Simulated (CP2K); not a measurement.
# CH8N2Sn (SMILES C[NH][SnH2][NH2]): MNDO

Aim: the energy difference between two shapes of CH8N2Sn at MNDO, from 2 runs. The job is set up through an ASE script.

The results are computed with CP2K 2026.2.

1 further run of the same task is left out (set aside as unsound or not needed).

## 1. The structure to begin with

The species is CH8N2Sn (12 atoms), meant as a singlet with charge 0. SMILES: `C[NH][SnH2][NH2]`. Geometry: a GFN2-xTB relaxation, a rough one for these elements and not checked as a minimum. This is one conformer, not always the lowest.

Bond lengths: C1–N2 1.446 Å, N2–Sn3 2.024 Å, Sn3–N4 2.017 Å, C1–H5 1.092 Å, C1–H6 1.088 Å, C1–H7 1.097 Å, N2–H8 1.012 Å, Sn3–H9 1.658 Å, Sn3–H10 1.658 Å, N4–H11 1.011 Å, N4–H12 1.011 Å. Some angles: C1–N2–Sn3 122.1°, N2–Sn3–N4 119.3°, C1–N2–H8 109.6°, Sn3–N2–H8 113.8°, N2–C1–H5 109.1°, N2–C1–H6 109.1°, N2–C1–H7 113.9°, N2–Sn3–H9 106.2°, N2–Sn3–H10 105.4°, N4–Sn3–H9 105.6°.

## 2. Energy and gradient at MNDO

The input, molecule.xyz:

```xyz
12

C     -1.669910     0.836350     0.180270
N     -0.264990     1.176400     0.211760
Sn     1.172590    -0.216000     0.510500
N      1.364750    -1.733010    -0.804560
H     -2.260430     1.744110     0.318130
H     -1.891960     0.162260     1.005330
H     -1.990870     0.355240    -0.751970
H     -0.055900     1.824080    -0.536740
H      0.829890    -0.928580     1.967420
H      2.604040     0.620920     0.499920
H      1.576120    -1.464070    -1.756460
H      0.586660    -2.377690    -0.843610
```

The input, job.py:

```python
import numpy as np
from ase.io import read
from ase.calculators.cp2k import CP2K

atoms = read("molecule.xyz")
atoms.set_cell([14.9, 14.2, 13.7])
atoms.center()
template = """
&FORCE_EVAL
 METHOD Quickstep
 &DFT
  CHARGE 0
  MULTIPLICITY 1
  &QS
   METHOD MNDO
   EPS_DEFAULT 1.0E-10
   &SE
    &COULOMB
     CUTOFF [angstrom] 50
     RC_RANGE [angstrom] 0
    &END COULOMB
    &EXCHANGE
     CUTOFF [angstrom] 50
     RC_RANGE [angstrom] 0
    &END EXCHANGE
   &END SE
  &END QS
  &POISSON
   PERIODIC NONE
   POISSON_SOLVER ANALYTIC
  &END POISSON
  &SCF
   SCF_GUESS ATOMIC
   EPS_SCF 1.0E-07
   MAX_SCF 40
   &OT ON
    MINIMIZER DIIS
    PRECONDITIONER FULL_SINGLE_INVERSE
   &END OT
   &OUTER_SCF
    EPS_SCF 1.0E-07
    MAX_SCF 8
   &END OUTER_SCF
  &END SCF
  &PRINT
   &MOMENTS
    PERIODIC F
    REFERENCE COM
    MAX_MOMENT 1
   &END MOMENTS
   &MO_CUBES
    NLUMO 5
    NHOMO -1
    WRITE_CUBE F
   &END MO_CUBES
   &HIRSHFELD OFF
   &END HIRSHFELD
  &END PRINT
 &END DFT
 &SUBSYS
 &END SUBSYS
&END FORCE_EVAL
"""
calculator = CP2K(command="cp2k.psmp -s", label="mol", inp=template, basis_set=None, basis_set_file=None, potential_file=None, pseudo_potential=None, xc=None, cutoff=None, max_scf=None, charge=None, uks=False,
            force_eval_method=None, print_level="LOW", poisson_solver=None, stress_tensor=False)
atoms.calc = calculator
print("E / eV:", round(atoms.get_potential_energy(), 6))
forces = atoms.get_forces()
print(np.array2string(forces, precision=5, suppress_small=True))
print("largest force / (eV/A): %.4f" % np.linalg.norm(forces, axis=1).max())
```

Run with:

```bash
$ OMP_NUM_THREADS=1 python job.py
```

Log:

```text
E / eV: -749.84642
[[ 1.08825  0.06206  0.03611]
 [-0.02747  0.49932 -0.5804 ]
 [ 0.79148  0.09586  1.02806]
 [-0.11974 -0.53261 -0.76896]
 [-0.61084  0.82713  0.03944]
 [-0.36902 -0.70461  0.77887]
 [-0.29119 -0.34965 -0.73731]
 [ 0.12496 -0.45264  0.36867]
 [ 0.22094  0.45379 -0.89098]
 [-0.88774 -0.53243 -0.01411]
 [-0.27828  0.01575  0.66907]
 [ 0.35865  0.61802  0.07153]]
largest force / (eV/A): 1.3010
```

mol.out (excerpt; [...] marks lines left out):

```text
CP2K| version string:                                       CP2K version 2026.2
[...]
 GLOBAL| Method name                                                        CP2K
[...]
 GLOBAL| Run type                                                   ENERGY_FORCE
[...]
 *** WARNING in qs_kind_types.F:2264 :: Information provided in the input ***
 *** file regarding BASIS for KIND <C> will be ignored!                   ***
 *** WARNING in qs_kind_types.F:2264 :: Information provided in the input ***
 *** file regarding BASIS for KIND <N> will be ignored!                   ***
 *** WARNING in qs_kind_types.F:2264 :: Information provided in the input ***
 *** file regarding BASIS for KIND <Sn> will be ignored!                  ***
 *** WARNING in qs_kind_types.F:2264 :: Information provided in the input ***
 *** file regarding BASIS for KIND <H> will be ignored!                   ***
[...]
  *** SCF run converged in    22 steps ***
[...]
 SE_DIPOLE| Moment [Debye]          0.77780117      -0.05377228       1.12277528
 SE_DIPOLE| Derivative [a.u.]       0.00000000       0.00000000       0.00000000
 *** WARNING in qs_scf_post_se.F:140 :: Printing of MO cube files not ***
 *** implemented for Semi-Empirical method.                           ***
 ENERGY| Total FORCE_EVAL ( QS ) energy [hartree]            -27.556350105408782
[...]
```

Wall time 1.1 s (1 thread of Arm Neoverse V2, shared host).

## 3. The distorted shape at the same level

The input, molecule.xyz:

```xyz
12

C     -1.633746     0.793238     0.242701
N     -0.315993     1.147479     0.162506
Sn     1.237811    -0.267658     0.461586
N      1.392962    -1.748523    -0.818940
H     -2.218965     1.697944     0.290062
H     -1.836116     0.165919     1.023800
H     -2.017908     0.329752    -0.727889
H     -0.096614     1.811356    -0.471825
H      0.781237    -0.990328     1.982933
H      2.647479     0.679179     0.495999
H      1.585514    -1.409686    -1.706403
H      0.543337    -2.355473    -0.788995
```

The input, job.py:

```python
import numpy as np
from ase.io import read
from ase.calculators.cp2k import CP2K

atoms = read("molecule.xyz")
atoms.set_cell([14.9, 14.2, 13.7])
atoms.center()
cp2k_input = """
&FORCE_EVAL
  METHOD QS
  &DFT
    &QS
      METHOD MNDO
      EPS_DEFAULT 1.0E-10
      &SE
        &COULOMB
          CUTOFF [angstrom] 50
          RC_RANGE [angstrom] 0
        &END COULOMB
        &EXCHANGE
          CUTOFF [angstrom] 50
          RC_RANGE [angstrom] 0
        &END EXCHANGE
      &END SE
    &END QS
    &POISSON
      PERIODIC NONE
      POISSON_SOLVER ANALYTIC
    &END POISSON
    &SCF
      SCF_GUESS ATOMIC
      EPS_SCF 1.0E-07
      MAX_SCF 40
      &OT
        MINIMIZER DIIS
        PRECONDITIONER FULL_SINGLE_INVERSE
      &END OT
      &OUTER_SCF
        EPS_SCF 1.0E-07
        MAX_SCF 8
      &END OUTER_SCF
    &END SCF
    &PRINT
      &MOMENTS
        PERIODIC F
        REFERENCE COM
        MAX_MOMENT 1
      &END MOMENTS
      &MO_CUBES
        NLUMO 5
        NHOMO -1
        WRITE_CUBE F
      &END MO_CUBES
      &HIRSHFELD OFF
      &END HIRSHFELD
    &END PRINT
  &END DFT
  &SUBSYS
  &END SUBSYS
&END FORCE_EVAL
"""
calc = CP2K(command="cp2k.psmp -s", label="calc", inp=cp2k_input, basis_set=None, basis_set_file=None, potential_file=None, pseudo_potential=None, xc=None, cutoff=None, max_scf=None, charge=None, uks=False,
            force_eval_method=None, print_level="LOW", poisson_solver=None, stress_tensor=False)
atoms.calc = calc
e = atoms.get_potential_energy()
f = atoms.get_forces()
print(f"energy = {e:.6f} eV")
print("forces (eV/angstrom):")
for s, v in zip(atoms.get_chemical_symbols(), f):
    print(f"{s:2s} {v[0]:10.5f} {v[1]:10.5f} {v[2]:10.5f}")
```

Run with:

```bash
$ OMP_NUM_THREADS=1 python job.py
```

Log:

```text
energy = -748.983326 eV
forces (eV/angstrom):
C    -2.19929    0.42764   -3.96050
N     5.23394   -2.09189    2.09016
Sn   -0.70920    2.34829    2.96914
N    -1.31986   -2.15116    0.77760
H    -1.38564    1.49632    0.48135
H    -0.95847   -2.51621    3.09849
H    -0.08842   -0.32843    0.28735
H     0.62060    1.72583   -1.90530
H     0.67037    0.84373   -1.75270
H    -1.23129   -0.95707   -0.08081
H    -0.17618    0.00711   -1.42275
H     1.54346    1.19583   -0.58203
```

calc.out (excerpt; [...] marks lines left out):

```text
CP2K| version string:                                       CP2K version 2026.2
[...]
 GLOBAL| Method name                                                        CP2K
[...]
 GLOBAL| Run type                                                   ENERGY_FORCE
[...]
 *** WARNING in qs_kind_types.F:2264 :: Information provided in the input ***
 *** file regarding BASIS for KIND <C> will be ignored!                   ***
 *** WARNING in qs_kind_types.F:2264 :: Information provided in the input ***
 *** file regarding BASIS for KIND <N> will be ignored!                   ***
 *** WARNING in qs_kind_types.F:2264 :: Information provided in the input ***
 *** file regarding BASIS for KIND <Sn> will be ignored!                  ***
 *** WARNING in qs_kind_types.F:2264 :: Information provided in the input ***
 *** file regarding BASIS for KIND <H> will be ignored!                   ***
[...]
  *** SCF run converged in    22 steps ***
[...]
 SE_DIPOLE| Moment [Debye]          0.08730923       0.09227407       0.90150949
 SE_DIPOLE| Derivative [a.u.]       0.00000000       0.00000000       0.00000000
 *** WARNING in qs_scf_post_se.F:140 :: Printing of MO cube files not ***
 *** implemented for Semi-Empirical method.                           ***
 ENERGY| Total FORCE_EVAL ( QS ) energy [hartree]            -27.524631962743520
[...]
```

Wall time 1.1 s (1 thread of Arm Neoverse V2, shared host).

## 4. What came out

At MNDO:

```
                              quantity          value
             first shape: total energy   -27.55635 Eh
            first shape: dipole moment         1.37 D
        first shape: heat of formation  41.0 kcal/mol
         distorted shape: total energy   -27.52463 Eh
        distorted shape: dipole moment         0.91 D
    distorted shape: heat of formation  60.9 kcal/mol
energy change with the atoms displaced       0.863 eV
```

In words: With the atoms displaced the energy rises by 0.86 eV (83.3 kJ/mol). The first shape isn't relaxed at this level, so the change isn't measured from a minimum.
